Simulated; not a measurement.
# Sr3Mg: the cost of one run

Computed with an electronic-structure code (DFT PBE, scalar-relativistic, plane waves, PAW, unless a step's input says otherwise).

## Step 1: The structure to begin with

It takes space group Pm-3m (No. 221, cubic). Conventional cell: a = 5.650 Å, b = 5.650 Å, c = 5.650 Å, α = 90.00°, β = 90.00°, γ = 90.00°. Sr (site symmetry 4/mmm) has 8 Sr at 4.00 Å and 4 Mg at 4.00 Å as nearest neighbours. Mg (site symmetry m-3m) has 12 Sr at 4.00 Å as nearest neighbours.

Coordinates:

```cif
data_structure
_symmetry_space_group_name_H-M 'Pm-3m'
_symmetry_Int_Tables_number 221
_cell_length_a 5.6502
_cell_length_b 5.6502
_cell_length_c 5.6502
_cell_angle_alpha 90.000
_cell_angle_beta 90.000
_cell_angle_gamma 90.000
_cell_volume 180.38
loop_
_atom_site_label
_atom_site_type_symbol
_atom_site_symmetry_multiplicity
_atom_site_Wyckoff_symbol
_atom_site_fract_x
_atom_site_fract_y
_atom_site_fract_z
_atom_site_occupancy
Sr1 Sr 3 c 0.50000 0.50000 0.00000 1
Mg1 Mg 1 a 0.00000 0.00000 0.00000 1
```

The structure comes from the Materials Project (structure only).

## Step 2: The base run

input.yaml reads:

```yaml
crystal:
  lattice:
    - [5.65022, 0.0, 0.0]
    - [0.0, 5.65022, 0.0]
    - [0.0, 0.0, 5.65022]
  atoms:
    - { symbol: Sr, position: [0.5, 0.5, 0.0] }
    - { symbol: Sr, position: [0.5, 0.0, 0.5] }
    - { symbol: Sr, position: [0.0, 0.5, 0.5] }
    - { symbol: Mg, position: [0.0, 0.0, 0.0] }
basis:
  ecutwfc: 420
  fft_grid_basis: typed
kpoints:
  mp_grid: { grid: [6, 6, 6] }
hamiltonian:
  xc: pbe
scf:
  occupations: { method: gaussian, width: 0.05 }
output:
  forces: true
  stress: true
  eigenvalues: true
  bader: true
  write_density: true
  volumetric_format: npy
  elf: true
```

Started as:

```console
dft run input.yaml --threads 1 --pin off --max-ram 2560MiB --backend cpu --events-out ev --progress --plain --runs-dir out
```

Q: Estimate wall time and peak memory on 1 thread of Arm Neoverse V2, shared host.

About 30 s, with a peak of 0.45 GiB.
